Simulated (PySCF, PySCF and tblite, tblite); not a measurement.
**C₆H₂F₂O: telling isomers apart by computed NMR**

Aim: see whether computed shieldings tell isomers of C₆H₂F₂O apart.

Programs: PySCF 2.14.0 with density-fitted response routines of our own, and tblite 0.8.0. All values are computed, except where a source is named. Atoms count from 0 throughout.

## 1. The molecule as given

11 atoms, charge 0, multiplicity 1; geometry from: MMFF94s geometry. This is the first candidate.

Bonds of the start (Å): C0–C1 1.19, C0–H9 1.07, C1–C2 1.46, C2–C4 1.52, C2–C7 1.55, C2–F3 1.35, C4–C5 1.35, C4–H10 1.08, C5–C7 1.47, C5–F6 1.35, C7–O8 1.22.

## 2. GFN2-xTB relaxation, isomer A, conformer 1

The job: settings as JSON, then the geometry in Å.

```
{"job": {"xc": "GFN2-xTB", "basis": "xTB", "kind": "relax"}, "charge": 0, "multiplicity": 1}
C     -1.900100     1.716000    -0.354500
C     -1.241000     0.730300    -0.287400
C     -0.423800    -0.477300    -0.185800
F     -1.120000    -1.537400    -0.653100
C      0.353900    -0.586700     1.113900
C      1.557500    -0.539900     0.493900
F      2.831800    -0.587900     0.928800
C      0.971400    -0.376100    -0.842000
O      1.444700    -0.244500    -1.955800
H     -2.512000     2.596700    -0.423100
H      0.043100    -0.690600     2.139100
```

Command:

```sh
$ OMP_NUM_THREADS=1 python ens_run.py task.json out
```

The driver reads the study from task.json and runs its stages one after another.

Output:

```text
step      E/eV     max force
  0    -741.03713    3.121
  1    -740.99440    4.322
  2    -741.16379    1.008
  3    -741.16154    1.353
  4    -741.18025    0.347
  5    -741.18624    0.277
  6    -741.19240    0.291
  7    -741.19562    0.209
  8    -741.19834    0.152
  9    -741.20064    0.137
 10    -741.20159    0.101
 11    -741.20217    0.060
 12    -741.20257    0.058
 13    -741.20289    0.055
 14    -741.20309    0.051
 15    -741.20325    0.037
 16    -741.20325    0.037
 17    -741.20332    0.031
 18    -741.20340    0.124
 19    -741.20352    0.044
 20    -741.20357    0.057
 21    -741.20365    0.030
 22    -741.20400    0.058
 23    -741.20411    0.044
 24    -741.20430    0.052
 25    -741.20450    0.044
 26    -741.20465    0.040
 27    -741.20479    0.034
 28    -741.20489    0.038
 29    -741.20500    0.033
 30    -741.20508    0.028
 31    -741.20513    0.015
 32    -741.20514    0.010
 33    -741.20515    0.011
 34    -741.20516    0.013
 35    -741.20517    0.010
 36    -741.20518    0.011
 37    -741.20519    0.014
 38    -741.20521    0.015
 39    -741.20523    0.019
 40    -741.20526    0.017
 41    -741.20528    0.011
 42    -741.20529    0.010
 43    -741.20531    0.011
 44    -741.20532    0.011
 45    -741.20532    0.008
 46    -741.20533    0.005
 47    -741.20533    0.004
 48    -741.20533    0.006
 49    -741.20533    0.003
```

Gain 0.168 eV; displacement 0.06 Å root mean square.

## 3. Shieldings, isomer A, conformer 1: PBE0/pcSseg-1 in cyclohexane

The job: settings as JSON, then the geometry in Å.

```
{"job": {"xc": "PBE0", "basis": "pcSseg-1", "solvent": "cyclohexane", "kind": "nmr", "pop": true}, "charge": 0, "multiplicity": 1}
C     -1.900111     1.734666    -0.379135
C     -1.225200     0.751072    -0.274858
C     -0.419951    -0.440966    -0.180472
F     -1.134983    -1.557529    -0.559483
C      0.369559    -0.632259     1.107440
C      1.559414    -0.527500     0.497863
F      2.800818    -0.537593     0.951488
C      1.003780    -0.356303    -0.862853
O      1.395470    -0.234147    -1.975956
H     -2.485684     2.601315    -0.464869
H      0.042312    -0.798085     2.114873
```

Output:

```text
coarse grid: 11016 points
cycle   1  E = -503.7447143430  dE =  1.822e+00  |g| = 1.008e+00  |ddm| = 3.517e+00
cycle   2  E = -503.0857126688  dE =  6.590e-01  |g| = 2.133e+00  |ddm| = 2.788e+00
cycle   3  E = -503.9262532933  dE = -8.405e-01  |g| = 2.239e-01  |ddm| = 2.004e+00
cycle   4  E = -503.9340447330  dE = -7.791e-03  |g| = 1.215e-01  |ddm| = 2.710e-01
cycle   5  E = -503.9367931085  dE = -2.748e-03  |g| = 4.068e-02  |ddm| = 1.206e-01
cycle   6  E = -503.9371426397  dE = -3.495e-04  |g| = 1.366e-02  |ddm| = 3.662e-02
cycle   7  E = -503.9371822431  dE = -3.960e-05  |g| = 3.777e-03  |ddm| = 1.178e-02
cycle   8  E = -503.9371850601  dE = -2.817e-06  |g| = 1.023e-03  |ddm| = 3.798e-03
final grid: 112408 points
cycle   9  E = -504.0164659701  dE = -1.871e-05  |g| = 1.237e-02  |ddm| = 4.943e-02
cycle  10  E = -504.0163721263  dE =  9.384e-05  |g| = 2.581e-02  |ddm| = 2.841e-02
cycle  11  E = -504.0164943971  dE = -1.223e-04  |g| = 1.540e-03  |ddm| = 1.936e-02
cycle  12  E = -504.0164948577  dE = -4.607e-07  |g| = 5.759e-04  |ddm| = 1.604e-03
cycle  13  E = -504.0164949252  dE = -6.750e-08  |g| = 2.056e-04  |ddm| = 6.045e-04
cycle  14  E = -504.0164949345  dE = -9.264e-09  |g| = 7.264e-05  |ddm| = 1.950e-04
cycle  15  E = -504.0164949354  dE = -8.768e-10  |g| = 1.074e-05  |ddm| = 6.351e-05
converged SCF energy = -504.0164949354

GIAO shielding tensors (ppm)
atom      isotropic    diamagn.    paramagn.     s11        s22        s33       span
  0 C       94.214     255.872    -161.659     30.331     33.392    218.918    188.587
  1 C      106.707     265.447    -158.741      8.719     12.309    299.092    290.373
  2 C       90.124     232.880    -142.755     63.333     81.337    125.703     62.370
  3 F      344.498     470.925    -126.427    286.803    365.904    380.787     93.985
  4 C       28.915     256.444    -227.529    -76.724     22.566    140.904    217.628
  5 C       14.285     254.795    -240.511    -72.152     42.181     72.825    144.977
  6 F      261.210     469.648    -208.438    149.544    261.004    373.083    223.539
  7 C        2.268     251.315    -249.047    -87.159     31.098     62.864    150.023
  8 O     -221.368     396.630    -617.997   -697.686   -294.478    328.062   1025.748
  9 H       28.841      33.387      -4.546     24.432     24.734     37.356     12.924
 10 H       23.539      29.498      -5.959     19.989     24.413     26.214      6.225
```

Wall time 56 s (1 thread of Intel Xeon at 2.50GHz, shared host); peak memory 0.84 GiB.

In short: HOMO -7.91 eV, LUMO -2.23 eV; dipole 3.81 D.

## 4. Boltzmann average, isomer A: properties at PBE0/pcSseg-1 in cyclohexane

The job: settings as JSON, then the geometry in Å.

```
{"job": {"study": "conf", "smiles": "C#C[C@]1(F)C=C(F)C1=O", "search": {"seed": 5370, "n_embed": 60, "ff_keep": 14, "window": 2.5, "nmax": 4, "temps": [250, 298.15, 350], "t_ref": 298.15, "order": 0.0005}, "level": {"nmr": {"xc": "PBE0", "basis": "pcSseg-1", "solvent": "cyclohexane"}}, "kind": "conf"}, "charge": 0, "multiplicity": 1}
C     -1.900111     1.734666    -0.379135
C     -1.225200     0.751072    -0.274858
C     -0.419951    -0.440966    -0.180472
F     -1.134983    -1.557529    -0.559483
C      0.369559    -0.632259     1.107440
C      1.559414    -0.527500     0.497863
F      2.800818    -0.537593     0.951488
C      1.003780    -0.356303    -0.862853
O      1.395470    -0.234147    -1.975956
H     -2.485684     2.601315    -0.464869
H      0.042312    -0.798085     2.114873
```

Output:

```text
conformer  sym    E(xTB)   E(DFT)   G(298.15 K)  weight  dipole/D
    1     C1      0.000    0.000    0.000   1.0000    3.812

mean shielding (ppm) by class
class atoms           250 K   298.15 K      350 K
  0 C  0             94.214     94.214     94.214
  1 C  1            106.707    106.707    106.707
  2 C  2             90.124     90.124     90.124
  3 F  3            344.498    344.498    344.498
  4 C  4             28.915     28.915     28.915
  5 C  5             14.285     14.285     14.285
  6 F  6             261.21     261.21     261.21
  7 C  7              2.268      2.268      2.268
  8 O  8           -221.368   -221.368   -221.368
  9 H  9             28.841     28.841     28.841
 10 H  10            23.538     23.538     23.538
```

The search (ETKDG and KDG, MMFF94s, GFN2-xTB) embedded 60 structures, kept 1 distinct ones after the force field and 1 after xTB; 1 was carried on (window 2.5 kcal/mol at the search's own energies). Energies: PBE0/pcSseg-1 in cyclohexane with D3(BJ).

The conformers at 298 K:

```csv
no.,group,mirror pair,ΔE xTB,ΔE DFT,ΔG,weight (%),μ (D),"A, B, C (GHz)"
1,C1,no,0.00,0.00,0.00,100.0,3.81,"2.61, 1.21, 1.16"
```

Energies in kcal/mol. ΔG holds xTB vibrations and rotation, symmetry numbers and mirror pairs.

Shifts against references run at the same level ($^{19}$F CFCl3 172.4, $^{17}$O H2O 339.7, $^{13}$C TMS 187.3, $^{1}$H TMS 31.71 ppm of shielding), by class of atoms, at 298 K:

```csv
atoms,environment,average
C7,ketone carbonyl carbon,185.0
C5,α carbon of a C=C–C=O unit,173.0
C4,β carbon of a C=C–C=O unit,158.4
C2,"fully substituted sp3 carbon bonded to F, α to a carbonyl",97.2
C0,terminal alkyne carbon,93.1
C1,alkyne carbon,80.6
H10,hydrogen on a β carbon of a C=C–C=O unit,8.17
H9,hydrogen on a terminal alkyne carbon,2.86
F6,vinylic fluorine,-88.8
F3,fluorine on an sp3 carbon,-172.1
O8,ketone oxygen,561.0
```

## 5. GFN2-xTB relaxation, isomer B, conformer 1

The job: settings as JSON, then the geometry in Å.

```
{"job": {"xc": "GFN2-xTB", "basis": "xTB", "kind": "relax"}, "charge": 0, "multiplicity": 1}
O      1.860900     0.296500    -3.891400
C      2.028400     0.868400    -2.831200
C      1.256100     0.521400    -1.662100
C      0.590500     0.250400    -0.709000
C     -0.251200    -0.121100     0.544100
C     -0.911300    -0.402900     1.498500
C     -1.702200    -0.743000     2.666600
F     -2.335800     0.368900     3.121500
F     -0.873200    -1.153600     3.670200
H      2.786100     1.648600    -2.668300
H     -2.442900    -1.530900     2.474900
```

Output:

```text
step      E/eV     max force
  0    -740.37174    6.341
  1    -740.40270    7.117
  2    -740.88717    2.014
  3    -740.94319    1.668
  4    -740.97166    2.117
  5    -741.00339    0.601
  6    -741.02263    0.602
  7    -741.03577    0.673
  8    -741.05054    0.425
  9    -741.06511    0.246
 10    -741.06710    0.137
 11    -741.06745    0.044
 12    -741.06755    0.034
 13    -741.06755    0.034
 14    -741.06760    0.045
 15    -741.06771    0.038
 16    -741.06777    0.026
 17    -741.06782    0.046
 18    -741.06786    0.041
 19    -741.06792    0.039
 20    -741.06804    0.027
 21    -741.06811    0.023
 22    -741.06816    0.023
 23    -741.06822    0.018
 24    -741.06825    0.014
 25    -741.06827    0.012
 26    -741.06828    0.012
 27    -741.06830    0.013
 28    -741.06832    0.012
 29    -741.06834    0.011
 30    -741.06836    0.014
 31    -741.06840    0.021
 32    -741.06844    0.023
 33    -741.06847    0.014
 34    -741.06849    0.009
 35    -741.06850    0.006
 36    -741.06850    0.007
 37    -741.06851    0.008
 38    -741.06851    0.006
 39    -741.06852    0.006
 40    -741.06853    0.010
 41    -741.06854    0.016
 42    -741.06857    0.020
 43    -741.06861    0.019
 44    -741.06864    0.012
 45    -741.06865    0.010
 46    -741.06867    0.010
 47    -741.06868    0.009
 48    -741.06868    0.005
 49    -741.06868    0.002
```

Gain 0.697 eV; displacement 0.09 Å root mean square.

## 6. Shieldings, isomer B, conformer 1: PBE0/pcSseg-1 in cyclohexane

The job: settings as JSON, then the geometry in Å.

```
{"job": {"xc": "PBE0", "basis": "pcSseg-1", "solvent": "cyclohexane", "kind": "nmr", "pop": false}, "charge": 0, "multiplicity": 1}
O      1.865129     0.321599    -3.845013
C      1.967967     0.823323    -2.758842
C      1.188714     0.487696    -1.612917
C      0.524571     0.199589    -0.639574
C     -0.202770    -0.101861     0.461382
C     -0.874577    -0.400724     1.419900
C     -1.643685    -0.709772     2.612495
F     -2.294110     0.388524     3.071443
F     -0.835846    -1.129922     3.617891
H      2.705805     1.622395    -2.541611
H     -2.395774    -1.498177     2.428838
```

Output:

```text
coarse grid: 11016 points
cycle   1  E = -503.7415901908  dE =  1.723e+00  |g| = 9.979e-01  |ddm| = 3.914e+00
cycle   2  E = -503.2860561755  dE =  4.555e-01  |g| = 1.841e+00  |ddm| = 3.265e+00
cycle   3  E = -503.9142223825  dE = -6.282e-01  |g| = 2.414e-01  |ddm| = 2.386e+00
cycle   4  E = -503.9245910415  dE = -1.037e-02  |g| = 9.086e-02  |ddm| = 2.749e-01
cycle   5  E = -503.9258410387  dE = -1.250e-03  |g| = 2.176e-02  |ddm| = 8.355e-02
cycle   6  E = -503.9259152910  dE = -7.425e-05  |g| = 9.848e-03  |ddm| = 2.759e-02
cycle   7  E = -503.9259348996  dE = -1.961e-05  |g| = 4.169e-03  |ddm| = 1.045e-02
cycle   8  E = -503.9259393106  dE = -4.411e-06  |g| = 8.003e-04  |ddm| = 3.934e-03
final grid: 112408 points
cycle   9  E = -504.0054235581  dE = -1.755e-05  |g| = 1.173e-02  |ddm| = 9.949e-02
cycle  10  E = -504.0053522820  dE =  7.128e-05  |g| = 2.298e-02  |ddm| = 3.259e-02
cycle  11  E = -504.0054487870  dE = -9.651e-05  |g| = 1.628e-03  |ddm| = 2.159e-02
cycle  12  E = -504.0054492506  dE = -4.635e-07  |g| = 4.317e-04  |ddm| = 1.642e-03
cycle  13  E = -504.0054492731  dE = -2.254e-08  |g| = 2.262e-04  |ddm| = 5.734e-04
cycle  14  E = -504.0054492851  dE = -1.200e-08  |g| = 8.230e-05  |ddm| = 2.441e-04
cycle  15  E = -504.0054492868  dE = -1.651e-09  |g| = 8.355e-06  |ddm| = 7.577e-05
cycle  16  E = -504.0054492868  dE = -1.478e-11  |g| = 2.223e-06  |ddm| = 1.054e-05
converged SCF energy = -504.0054492868

GIAO shielding tensors (ppm)
atom      isotropic    diamagn.    paramagn.     s11        s22        s33       span
  0 O     -419.180     397.831    -817.010  -1152.771   -517.170    412.402   1565.173
  1 C        4.109     249.897    -245.788    -88.754     -2.006    103.086    191.840
  2 C      106.722     261.796    -155.074     10.400     22.984    286.782    276.382
  3 C      100.983     249.548    -148.565     43.463     46.741    212.746    169.283
  4 C      108.157     250.534    -142.378     34.243     37.353    252.873    218.630
  5 C       99.816     263.329    -163.513      9.998     21.917    267.533    257.535
  6 C       76.914     240.301    -163.387     58.595     73.333     98.814     40.219
  7 F      298.606     470.512    -171.906    169.063    341.943    384.812    215.749
  8 F      298.592     470.275    -171.683    168.986    341.924    384.868    215.882
  9 H       22.123      26.108      -3.985     19.381     20.914     26.075      6.694
 10 H       24.852      26.189      -1.337     22.504     23.201     28.850      6.346
```

It took 52 s on 1 thread of Intel Xeon at 2.50GHz, shared host; peak memory 0.87 GiB.

Key values: HOMO -8.36 eV, LUMO -3.04 eV; dipole 1.12 D.

## 7. Averages, isomer B: properties at PBE0/pcSseg-1 in cyclohexane

The job: settings as JSON, then the geometry in Å.

```
{"job": {"study": "conf", "smiles": "O=CC#CC#CC(F)F", "search": {"seed": 5370, "n_embed": 60, "ff_keep": 14, "window": 2.5, "nmax": 4, "temps": [250, 298.15, 350], "t_ref": 298.15, "order": 0.0005}, "level": {"nmr": {"xc": "PBE0", "basis": "pcSseg-1", "solvent": "cyclohexane"}}, "kind": "conf"}, "charge": 0, "multiplicity": 1}
O      1.865129     0.321599    -3.845013
C      1.967967     0.823323    -2.758842
C      1.188714     0.487696    -1.612917
C      0.524571     0.199589    -0.639574
C     -0.202770    -0.101861     0.461382
C     -0.874577    -0.400724     1.419900
C     -1.643685    -0.709772     2.612495
F     -2.294110     0.388524     3.071443
F     -0.835846    -1.129922     3.617891
H      2.705805     1.622395    -2.541611
H     -2.395774    -1.498177     2.428838
```

Output:

```text
conformer  sym    E(xTB)   E(DFT)   G(298.15 K)  weight  dipole/D
    1     Cs      0.000    0.000    0.000   1.0000    1.124

mean shielding (ppm) by class
class atoms           250 K   298.15 K      350 K
  0 O  0            -419.18    -419.18    -419.18
  1 C  1              4.109      4.109      4.109
  2 C  2            106.722    106.722    106.722
  3 C  3            100.983    100.983    100.983
  4 C  4            108.156    108.156    108.156
  5 C  5             99.816     99.816     99.816
  6 C  6             76.914     76.914     76.914
  7 F  7,8          298.599    298.599    298.599
  8 H  9             22.123     22.123     22.123
  9 H  10            24.852     24.852     24.852
```

The search (ETKDG and KDG, MMFF94s, GFN2-xTB) embedded 60 structures, kept 1 distinct ones after the force field and 1 after xTB; 1 was carried on (window 2.5 kcal/mol at the search's own energies). Energies: PBE0/pcSseg-1 in cyclohexane with D3(BJ).

Conformer by conformer (298 K):

```csv
no.,group,mirror pair,ΔE xTB,ΔE DFT,ΔG,weight (%),μ (D),"A, B, C (GHz)"
1,Cs,no,0.00,0.00,0.00,100.0,1.12,"8.45, 0.43, 0.42"
```

Energies in kcal/mol. ΔG holds xTB vibrations and rotation, symmetry numbers and mirror pairs.

Shifts against references run at the same level ($^{19}$F CFCl3 172.4, $^{13}$C TMS 187.3, $^{17}$O H2O 339.7, $^{1}$H TMS 31.71 ppm of shielding), by class of atoms, at 298 K:

```csv
atoms,environment,average
C1,aldehyde carbonyl carbon,183.2
C6,propargylic sp3 CH bonded to 2 F,110.4
C5,alkyne carbon,87.5
C3,alkyne carbon,86.3
C2,alkyne carbon,80.6
C4,alkyne carbon,79.1
H9,hydrogen on an aldehyde carbonyl carbon,9.58
H10,hydrogen on a propargylic sp3 CH bonded to 2 F,6.85
O0,aldehyde oxygen,758.8
"F7, F8",fluorine of a CF2 group,-126.2
```

(Part 1 of 4 ends here.)
